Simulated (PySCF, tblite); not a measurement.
# C₆H₁₀F₂GaN: geometry, infrared bands and NMR shifts

Aim: predict the infrared bands and NMR shifts of C₆H₁₀F₂GaN (`[F][GaH]/[CH]=C(/F)N1CCCC1`).

Computed with tblite 0.8.0 and PySCF 2.14.0, with density-fitted response routines of our own, on a single molecule in the gas phase. Atoms are numbered from 0 throughout.

## Step 1: Starting geometry

20 atoms, charge 0, multiplicity 1; geometry from: force field or distance geometry start.

Bonds of the start (Å): F0–Ga1 1.70, Ga1–C2 2.03, C2–C3 1.33, C3–F4 1.38, C3–N5 1.42, N5–C6 1.47, C6–C7 1.52, C7–C8 1.52, C8–C9 1.51, C9–N5 1.45, Ga1–H10 1.65, C2–H11 1.09, C6–H12 1.10, C6–H13 1.09, C7–H14 1.11, C7–H15 1.11, C8–H16 1.12, C8–H17 1.12, C9–H18 1.11, C9–H19 1.12.

## Step 2: Geometry optimisation with GFN2-xTB

What the job is given:

```
{"job": {"kind": "relax", "xc": "GFN2-xTB", "basis": "xTB"}, "charge": 0, "multiplicity": 1}
F      3.239900     1.804100    -1.417100
Ga     2.951500     0.698500    -0.161000
C      2.286200    -1.221800    -0.092800
C      0.981900    -1.496300    -0.080600
F      0.534200    -2.805300    -0.027300
N     -0.040400    -0.507300    -0.085100
C     -0.322700     0.492700     0.960000
C     -1.844600     0.431800     0.963000
C     -2.083800     0.642700    -0.519900
C     -1.021300    -0.244000    -1.113200
H      3.859500     0.871200     1.204900
H      2.959300    -2.081100    -0.082900
H      0.121000     0.197000     1.925300
H     -0.046300     1.486200     0.613400
H     -2.130600    -0.588800     1.299300
H     -2.313600     1.224600     1.589400
H     -1.911900     1.731500    -0.710200
H     -3.108800     0.330800    -0.831400
H     -0.568600     0.221700    -2.010400
H     -1.546000    -1.177500    -1.426400
```

The run is started by

```bash
OMP_NUM_THREADS=1 python probes_run.py task.json out
```

The driver reads the jobs from task.json and runs them one after another.

The log of the run:

```text
step      E/eV     max force
  0    -858.44590    1.992
  1    -858.65226    1.196
  2    -858.74576    0.648
  3    -858.82429    0.609
  4    -858.87465    0.709
  5    -858.92610    0.635
  6    -858.98042    0.483
  7    -859.01373    0.323
  8    -859.03195    0.349
  9    -859.05837    0.464
 10    -859.09473    0.538
 11    -859.13735    0.672
 12    -859.17771    0.527
 13    -859.21292    0.451
 14    -859.23981    0.484
 15    -859.27138    0.422
 16    -859.30049    0.438
 17    -859.31929    0.345
 18    -859.33557    0.312
 19    -859.35092    0.308
 20    -859.36230    0.256
 21    -859.36995    0.178
 22    -859.37544    0.199
 23    -859.38092    0.207
 24    -859.38735    0.215
 25    -859.39359    0.142
 26    -859.39708    0.150
 27    -859.40087    0.144
 28    -859.40445    0.155
 29    -859.40788    0.119
 30    -859.41116    0.136
 31    -859.41488    0.153
 32    -859.41914    0.147
 33    -859.42344    0.150
 34    -859.42733    0.158
 35    -859.43136    0.192
 36    -859.43639    0.169
 37    -859.44248    0.167
 38    -859.44903    0.169
 39    -859.45552    0.181
 40    -859.46150    0.167
 41    -859.46649    0.160
 42    -859.47038    0.132
 43    -859.47349    0.123
 44    -859.47642    0.120
 45    -859.47934    0.111
 46    -859.48183    0.164
 47    -859.48328    0.087
 48    -859.48466    0.090
 49    -859.48574    0.079
 50    -859.48752    0.075
 51    -859.48903    0.094
 52    -859.49130    0.110
 53    -859.49344    0.117
 54    -859.49559    0.092
 55    -859.49748    0.098
 56    -859.49962    0.105
 57    -859.50233    0.136
 58    -859.50537    0.127
 59    -859.50785    0.122
 60    -859.50945    0.102
 61    -859.51066    0.080
 62    -859.51199    0.085
 63    -859.51341    0.100
 64    -859.51476    0.105
 65    -859.51614    0.109
 66    -859.51792    0.128
 67    -859.52061    0.154
 68    -859.52466    0.163
 69    -859.52853    0.165
 70    -859.53294    0.174
 71    -859.53813    0.179
 72    -859.54357    0.183
 73    -859.54781    0.135
 74    -859.55096    0.098
 75    -859.55344    0.118
 76    -859.55609    0.154
 77    -859.55903    0.123
 78    -859.56330    0.146
 79    -859.56581    0.137
 80    -859.56841    0.106
 81    -859.56996    0.102
 82    -859.57137    0.115
 83    -859.57286    0.089
 84    -859.57457    0.061
 85    -859.57538    0.070
 86    -859.57657    0.077
 87    -859.57791    0.087
 88    -859.57962    0.075
 89    -859.58091    0.062
 90    -859.58164    0.116
 91    -859.58287    0.086
 92    -859.58434    0.076
 93    -859.58879    0.101
 94    -859.59095    0.121
 95    -859.59442    0.164
 96    -859.59757    0.306
 97    -859.59751    0.246
 98    -859.60483    0.159
 99    -859.60926    0.136
100    -859.61929    0.131
101    -859.62308    0.154
102    -859.62977    0.181
103    -859.63311    0.195
104    -859.63768    0.162
105    -859.64111    0.186
106    -859.64714    0.116
107    -859.65452    0.145
108    -859.65878    0.148
109    -859.66124    0.105
110    -859.66240    0.115
111    -859.66378    0.080
112    -859.66486    0.064
113    -859.66648    0.081
114    -859.66794    0.085
115    -859.66945    0.096
116    -859.67073    0.081
117    -859.67187    0.088
118    -859.67295    0.120
119    -859.67412    0.114
120    -859.67518    0.084
121    -859.67597    0.072
122    -859.67673    0.065
123    -859.67764    0.050
124    -859.67848    0.050
125    -859.67904    0.048
126    -859.67948    0.047
127    -859.67990    0.042
128    -859.68030    0.034
129    -859.68058    0.031
130    -859.68075    0.024
131    -859.68086    0.019
132    -859.68094    0.019
133    -859.68100    0.015
134    -859.68105    0.013
135    -859.68111    0.015
136    -859.68116    0.017
137    -859.68122    0.017
138    -859.68126    0.013
139    -859.68130    0.014
140    -859.68135    0.017
141    -859.68142    0.021
142    -859.68151    0.019
143    -859.68161    0.024
144    -859.68172    0.027
145    -859.68184    0.024
146    -859.68200    0.028
147    -859.68217    0.025
148    -859.68232    0.024
149    -859.68243    0.026
150    -859.68251    0.022
151    -859.68258    0.015
152    -859.68264    0.013
153    -859.68267    0.012
154    -859.68269    0.009
```

Step by step: (not every step is listed)

```
step  energy from step 0 (eV)  largest force (eV/Å)
   0                   0.0000                1.9918
   1                  -0.2064                1.1964
   2                  -0.2999                0.6481
   3                  -0.3784                0.6087
   4                  -0.4287                0.7095
   5                  -0.4802                0.6347
   6                  -0.5345                0.4832
   7                  -0.5678                0.3235
   8                  -0.5861                0.3492
  22                  -0.9295                0.1990
  36                  -0.9905                0.1694
  50                  -1.0416                0.0754
  64                  -1.0689                0.1045
  78                  -1.1174                0.1459
  92                  -1.1384                0.0764
 106                  -1.2012                0.1159
 120                  -1.2293                0.0841
 134                  -1.2351                0.0131
 148                  -1.2364                0.0242
 149                  -1.2365                0.0260
 150                  -1.2366                0.0222
 151                  -1.2367                0.0151
 152                  -1.2367                0.0133
 153                  -1.2368                0.0124
 154                  -1.2368                0.0094
```

Close pairs (by a distance rule), those that changed most:

```
   bond  before (Å)  after (Å)  change (Å)
Ga1–H10       1.649      1.555      -0.094
  C3–N5       1.422      1.340      -0.082
 F0–Ga1       1.698      1.760      +0.062
 Ga1–C2       2.033      1.973      -0.061
  N5–C6       1.474      1.440      -0.034
 C8–H17       1.116      1.087      -0.028
 C8–H16       1.119      1.090      -0.028
 C7–H15       1.114      1.087      -0.027
```

The next job starts from the end point, and lists it.

## Step 3: Harmonic vibrations with GFN2-xTB

What the job is given:

```
{"job": {"kind": "ir", "xc": "GFN2-xTB", "basis": "xTB"}, "charge": 0, "multiplicity": 1}
F      2.376652     1.839319     1.755391
Ga     3.098138     0.502932     0.865064
C      2.282461    -0.888760    -0.270686
C      1.020300    -1.168983    -0.646190
F      0.815548    -2.216380    -1.490879
N     -0.129855    -0.573388    -0.301712
C     -0.153440     0.567359     0.576931
C     -1.638386     0.893905     0.719136
C     -2.225816     0.401901    -0.603305
C     -1.427479    -0.870984    -0.873684
H      4.636239     0.551852     1.087258
H      3.036986    -1.550406    -0.685734
H      0.323742     0.323139     1.537868
H      0.410002     1.403995     0.127998
H     -2.067164     0.332413     1.549727
H     -1.809531     1.953708     0.889605
H     -2.038312     1.132601    -1.390582
H     -3.295359     0.214509    -0.547231
H     -1.344843    -1.103780    -1.937413
H     -1.875029    -1.734273    -0.364597
```

The log of the run:

```text
mode    cm-1     km/mol
  1      32.4      5.41
  2      59.4      0.25
  3      67.5      0.26
  4     103.2      0.18
  5     134.0      1.17
  6     139.0     16.25
  7     188.7      3.41
  8     215.2     10.57
  9     248.5      0.76
 10     294.6     30.21
 11     332.4     88.51
 12     429.9     23.58
 13     464.2     79.37
 14     510.2     61.72
 15     538.6     28.13
 16     570.5     21.74
 17     585.1     16.01
 18     660.5     31.93
 19     703.8     31.92
 20     812.9      1.61
 21     874.0      2.06
 22     887.9      6.50
 23     944.5      1.01
 24     983.4      2.01
 25    1010.5     85.84
 26    1029.6     16.11
 27    1089.5     10.58
 28    1109.8      8.39
 29    1130.9      9.54
 30    1140.6     11.26
 31    1168.6      0.70
 32    1197.8      3.84
 33    1209.6      5.35
 34    1243.7     20.91
 35    1278.8      3.87
 36    1301.9     12.01
 37    1313.8      0.05
 38    1323.6      0.45
 39    1393.3     98.11
 40    1472.0      7.01
 41    1476.1      5.93
 42    1481.8      1.29
 43    1493.5      0.01
 44    1651.0   1507.07
 45    1664.2     27.12
 46    2809.9     26.49
 47    2863.9     23.09
 48    2900.1     46.23
 49    2977.6     25.92
 50    2993.5      0.66
 51    2997.9     11.02
 52    3005.4     60.54
 53    3033.6     32.18
 54    3039.2     26.52
```

The strongest bands and the atoms that carry them (share of the mass-weighted mode):

```
cm⁻¹  km/mol                       atoms
 332    88.5                    H10 83 %
 464    79.4  F0 41 %, Ga1 20 %, F4 11 %
 510    61.7  H10 38 %, F4 18 %, C2 12 %
1010    85.8   C3 29 %, F4 20 %, C6 11 %
1393    98.1   N5 38 %, C3 25 %, C2 20 %
1651  1507.1  C3 44 %, H10 28 %, C2 18 %
2900    46.2                    H19 90 %
3005    60.5          H16 51 %, H14 41 %
```

## Step 4: Shielding tensors: PBE0/pcSseg-1

Settings changed since step 3:

```diff
@@ -1,2 +1,2 @@
-{"job": {"kind": "ir", "xc": "GFN2-xTB", "basis": "xTB"}, "charge": 0, "multiplicity": 1}
+{"job": {"kind": "nmr", "xc": "PBE0", "basis": "pcSseg-1"}, "charge": 0, "multiplicity": 1}
 F      2.376652     1.839319     1.755391
```

Method: GIAO PBE0/pcSseg-1 NMR shielding, non-relativistic, gas phase.

The log of the run:

```text
coarse grid: 78936 points
cycle   1  E = -2412.7401983078  dE =  8.198e-01  |g| = 1.270e+00  |ddm| = 4.210e+00
cycle   2  E = -2412.4315374393  dE =  3.087e-01  |g| = 1.899e+00  |ddm| = 1.775e+00
cycle   3  E = -2412.9267066743  dE = -4.952e-01  |g| = 2.718e-01  |ddm| = 1.218e+00
cycle   4  E = -2412.9374626755  dE = -1.076e-02  |g| = 8.579e-02  |ddm| = 2.124e-01
cycle   5  E = -2412.9384885432  dE = -1.026e-03  |g| = 1.079e-02  |ddm| = 5.779e-02
cycle   6  E = -2412.9385085929  dE = -2.005e-05  |g| = 5.925e-03  |ddm| = 1.314e-02
cycle   7  E = -2412.9385162160  dE = -7.623e-06  |g| = 1.306e-03  |ddm| = 5.442e-03
final grid: 168464 points
cycle   8  E = -2412.9385519387  dE =  5.063e-07  |g| = 2.210e-03  |ddm| = 3.871e-03
cycle   9  E = -2412.9385495134  dE =  2.425e-06  |g| = 3.929e-03  |ddm| = 4.967e-03
cycle  10  E = -2412.9385530100  dE = -3.497e-06  |g| = 2.127e-04  |ddm| = 3.238e-03
cycle  11  E = -2412.9385530179  dE = -7.972e-09  |g| = 3.742e-05  |ddm| = 1.547e-04
cycle  12  E = -2412.9385530182  dE = -2.192e-10  |g| = 6.536e-06  |ddm| = 3.029e-05
converged SCF energy = -2412.9385530182

GIAO shielding tensors (ppm)
atom      isotropic    diamagn.    paramagn.     s11        s22        s33       span
  0 F      302.202     477.973    -175.770    168.903    322.622    415.082    246.180
  1 Ga    1379.097    2636.608   -1257.510   1202.568   1249.241   1685.484    482.916
  2 C      114.799     261.326    -146.527     47.520    140.184    156.694    109.174
  3 C       17.072     248.684    -231.612    -80.220     62.298     69.137    149.356
  4 F      236.766     477.052    -240.286    145.427    257.803    307.069    161.642
  5 N      152.598     336.315    -183.718     94.946    122.788    240.059    145.112
  6 C      133.443     248.793    -115.350    107.394    135.431    157.503     50.108
  7 C      157.475     249.440     -91.965    133.602    168.016    170.806     37.204
  8 C      157.137     251.378     -94.242    134.231    167.435    169.745     35.514
  9 C      137.615     242.941    -105.327    109.890    136.793    166.160     56.270
 10 H       26.106      26.318      -0.212     19.373     20.392     38.553     19.179
 11 H       27.325      29.015      -1.690     23.040     28.926     30.009      6.969
 12 H       28.265      33.583      -5.318     23.449     27.935     33.411      9.962
 13 H       28.249      34.018      -5.769     23.281     27.665     33.800     10.519
 14 H       29.658      31.040      -1.382     24.707     27.785     36.482     11.775
 15 H       29.489      30.077      -0.588     24.645     27.187     36.634     11.990
 16 H       29.872      31.138      -1.266     25.604     27.488     36.524     10.920
 17 H       29.826      29.078       0.748     25.074     26.740     37.662     12.589
 18 H       27.958      29.830      -1.872     22.534     28.031     33.309     10.775
 19 H       28.346      29.677      -1.331     22.880     26.661     35.496     12.615
```

Run time: 2.9 min. Hardware: 1 thread of Intel Xeon at 2.50GHz, shared host; peak memory 1.1 GiB.

Shifts follow as δ = σ(reference) − σ, with reference shieldings (ppm) from runs at the same level and on the same kind of geometry: 1H TMS 31.72, 13C TMS 186.9, 19F CFCl3 170.9, 15N NH3 267.7. The references are single molecules in the gas phase, so shifts against H2O, NH3, PH3, H3PO4 or CFCl3 are not on the usual liquid scales and can be off by tens of ppm. Atoms listed in one row are averaged.

```
             atoms                                                  environment  σ (ppm)  δ (ppm)
                C3                               alkene carbon bearing nitrogen     17.1    169.9
                C2                β carbon of an enol-ether or enamine type C=C    114.8     72.1
            C6, C9                                          sp3 CH2 bonded to N    135.5     51.4
            C7, C8                                            sp3 CH2 in a ring    157.3     29.6
               H10                              hydrogen on a Ga bonded to C, F    26.11     5.61
               H11  hydrogen on a β carbon of an enol-ether or enamine type C=C    27.32     4.39
H12, H13, H18, H19                           hydrogen on an sp3 CH2 bonded to N    28.20     3.51
H14, H15, H16, H17                             hydrogen on an sp3 CH2 in a ring    29.71     2.01
                F4                                             vinylic fluorine    236.8    -65.8
                F0                                        fluorine bonded to Ga    302.2   -131.3
               Ga1                                         Ga bonded to C, F, H     1379        –
                N5                                             enamine nitrogen    152.6    115.1
```

Charges from the same density, by scheme (e):

```
 atoms  Mulliken    IAO  Hirshfeld  ESP fit
    F0     -0.52  -0.55      -0.31    -0.49
   Ga1      0.87   0.82       0.48     0.98
    C2     -0.67  -0.62      -0.28    -1.13
    C3      0.63   0.42       0.14     0.63
    F4     -0.29  -0.28      -0.08    -0.21
    N5     -0.74  -0.17      -0.04    -0.18
C6, C9      0.03  -0.15      -0.02    -0.04
C7, C8     -0.24  -0.26      -0.06    -0.11
```

Mayer bond orders: F0–Ga1 0.77, Ga1–C2 0.93, C2–C3 1.61, C3–F4 0.92, C3–N5 1.16, N5–C6 0.89, C6–C7 1.02, C7–C8 1.04, C8–C9 1.02, C9–N5 0.89.

Ring of atoms N5, C6, C7, C8, C9: NICS(0) -7.1, NICS(1) -3.4, NICS(1)zz -3.2 ppm (means of both faces).

The fields below are evaluated on a grid from the run's orbitals.

Frontier orbitals at PBE0/pcSseg-1, with the share of their density that lies nearest to each atom:

```
orbital  energy (eV)                      lies on
   HOMO        -6.21     C2 39 %; N5 27 %; C3 7 %
   LUMO        -0.92  Ga1 44 %; H10 14 %; C3 13 %
```

ELF in a plane through or near 13 of the atoms.

Ten even steps from ' ' (0.00) to '@' (1.00):
```
                                                        
                                                        
                                                        
              ..::::..          ::::                    
              --****++..      --@@@@##                  
              ++%%**%%--      ++@@@@@@..                
      ==%%--  --######..  ::..==@@@@##                  
    ..@@@@@@**....--::  ++##++##::++==                  
    ==@@@@@@++**++....  ++--::%%**@@##**@@%%::          
    --@@@@@@**==++::++  ..**##::----..@@@@@@**          
      @@@@%%++..::%%##....####====%%--@@@@@@++          
      ..==..  ..**..::##++%%--%%::##**--##++            
              **@@----##--**==++--++--                  
            ::@@@@@@----**--  ::@@%%++                  
            ..@@@@++  ++**%%**  ##%%==                  
              ..--    ##%%%%**    ::                    
                      ==**==::                          
                                                        
                                                        
                                                        
```
The map spans 14.7 Å across and 10.6 Å up, centred on the molecule. Atoms in the plane (x, y in Å): F0 (-2.6, 2.3), Ga1 (-3.2, 0.7), C2 (-2.2, -1.1), C3 (-0.9, -1.4), F4 (-0.6, -2.7), N5 (0.2, -0.6), C6 (0.1, 0.8), C8 (2.3, 0.1), C9 (1.5, -1.1), H10 (-4.7, 0.7), H11 (-2.9, -1.9), H15 (1.7, 2.2), H17 (3.3, 0.1).

On the surface of density 0.002 e/bohr³ the electrostatic potential runs from -1.64 V near F0 to 1.85 V near Ga1.

## Step 5: Outcome

```
                                                               quantity                        value
                              strongest single infrared mode (GFN2-xTB)       1651 cm⁻¹, 1507 km/mol
                                           zero-point energy (GFN2-xTB)                92.3 kcal/mol
13C shifts against TMS (PBE0/pcSseg-1, means over atoms taken as alike)  169.9, 72.1, 51.4, 29.6 ppm
 1H shifts against TMS (PBE0/pcSseg-1, means over atoms taken as alike)   5.61, 4.39, 3.51, 2.01 ppm
                               19F shifts against CFCl3 (PBE0/pcSseg-1)            -65.8, -131.3 ppm
                                 15N shifts against NH3 (PBE0/pcSseg-1)                    115.1 ppm
                                       shieldings of Ga (PBE0/pcSseg-1)               Ga1 1379.1 ppm
                                  surface potential, least and greatest           -1.64 V and 1.85 V
```

Relaxing lowered the energy by 1.237 eV in 154 steps; the close pair that moved most is Ga1–H10, from 1.649 to 1.555 Å. No mode is imaginary among the 54: a minimum at this level. The strongest single mode, at 1651 cm⁻¹, moves mainly C3 and H10. Unscaled tight-binding wavenumbers are off by several per cent, some by more. Its intensities can rank the bands wrongly. At PBE0/pcSseg-1: Shielding is most anisotropic at Ga1 (span 483 ppm, paramagnetic term -1258 ppm). At PBE0/pcSseg-1, counted by nearest atom on the grid, the HOMO lies on C2 39 %; N5 27 %, the LUMO on Ga1 44 %; H10 14 %. Spin-orbit coupling is left out, which matters for shieldings and couplings at and beside the heavy atoms.
